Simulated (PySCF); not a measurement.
**C2H2FGaS (SMILES C#C[S][GaH][F]) at B3LYP/def2-SVP**

What is the vertical ionisation energy of C2H2FGaS at B3LYP/def2-SVP? Input form: a Python script.

Program for the calculation: PySCF 2.14.0.

## (1) The molecule

C2H2FGaS has 7 atoms, charge 0, and is taken as a singlet. As SMILES, `C#C[S][GaH][F]`. The shape comes from GFN2-xTB, which is rough for such elements, and wasn't checked as a minimum. This is one conformer, not always the lowest.

Bond lengths: C1–C2 1.202 Å, C2–S3 1.701 Å, S3–Ga4 2.245 Å, Ga4–F5 1.750 Å, C1–H6 1.050 Å, Ga4–H7 1.551 Å. Angles: C1–C2–S3 175.9°, C2–S3–Ga4 92.5°, S3–Ga4–F5 117.0°, C2–C1–H6 179.5°, S3–Ga4–H7 132.5°, F5–Ga4–H7 110.5°.

## (2) A single-point energy at B3LYP/def2-SVP

Contents of input.xyz:

```xyz
7

C     -0.109920     0.427670     2.058720
C      0.402210    -0.234180     1.196280
S      1.179440    -1.236750     0.063390
Ga     0.059280    -0.329810    -1.657290
F     -0.993140     1.021350    -1.296660
H     -0.555220     1.014100     2.807010
H      0.017340    -0.662390    -3.171460
```

Contents of calc.py:

```python
from pyscf import gto, dft

mol = gto.M(
    atom='input.xyz',
    basis='def2-svp',
    spin=0,
    max_memory=1860,
    verbose=3,
)

calc0 = dft.RKS(mol)
calc0.xc = 'b3lyp'
calc0.grids.level = 4
calc0.conv_tol = 1e-10
calc0.kernel()
if not calc0.converged:
    calc0 = calc0.newton().run(calc0.mo_coeff, calc0.mo_occ)

etot = calc0.e_tot
print('Final energy', etot)
```

Launch:

```
$ OMP_NUM_THREADS=1 python calc.py
```

The log of the run:

```text
converged SCF energy = -2499.8469245326
Final energy -2499.8469245325987
```

Run time: 21 s. Hardware: 1 thread of Arm Neoverse V1, shared host; peak memory 0.54 GiB.

## (3) The doublet cation, same level

Contents of run.py:

```python
from pyscf import gto, dft

mol = gto.M(
    atom='''
C       -0.109920       0.427670       2.058720
C        0.402210      -0.234180       1.196280
S        1.179440      -1.236750       0.063390
Ga       0.059280      -0.329810      -1.657290
F       -0.993140       1.021350      -1.296660
H       -0.555220       1.014100       2.807010
H        0.017340      -0.662390      -3.171460
''',
    max_memory=1860,
    basis='def2-svp',
    charge=1,
    spin=1,
    verbose=4,
)

calc0 = dft.UKS(mol, xc='b3lyp')
calc0.grids.level = 4
calc0.conv_tol = 1e-10
calc0.kernel()
if not calc0.converged:
    calc0 = calc0.newton().run(calc0.mo_coeff, calc0.mo_occ)

energy = calc0.e_tot
print(f'total energy: {energy:.8f} hartree')
```

Launch:

```
$ OMP_NUM_THREADS=1 python run.py
```

The log of the run:

```text
PySCF version 2.14.0

[... 56 lines left out ...]
WARN: HOMO -0.282174824587603 >= LUMO -0.282174824587602
[... 5 lines left out ...]
WARN: HOMO -0.364113955820684 >= LUMO -0.363446313711623
[... 70 lines left out ...]
converged SCF energy = -2499.50639073198  <S^2> = 0.75893784  2S+1 = 2.008918
total energy: -2499.50639073 hartree
```

Run time: 53 s. Hardware: 1 thread of Arm Neoverse V1, shared host; peak memory 0.55 GiB.

## (4) What came out

Level: B3LYP/def2-SVP.

| quantity | value |
| --- | --- |
| singlet C2H2FGaS: total energy | -2499.84692 Eh |
| singlet C2H2FGaS: dipole moment | 1.51 D |
| singlet C2H2FGaS: HOMO energy | -6.88 eV |
| singlet C2H2FGaS: LUMO energy | -1.63 eV |
| singlet C2H2FGaS: HOMO–LUMO gap | 5.25 eV |
| doublet cation: total energy | -2499.50639 Eh |
| doublet cation: HOMO energy (highest over α and β) | -13.88 eV |
| doublet cation: LUMO energy (lowest over α and β) | -11.66 eV |
| doublet cation: ⟨S²⟩ | 0.759 |
| vertical ionisation energy (to the doublet cation) | 9.266 eV |

In words: The vertical ionisation energy comes to 9.27 eV (214 kcal/mol). −ε(HOMO) before ionisation, 6.88 eV, is 2.38 eV below this ionisation energy. Mulliken charges (doublet cation) run from -0.34 on F5 to +0.73 on Ga4; they depend strongly on the basis.
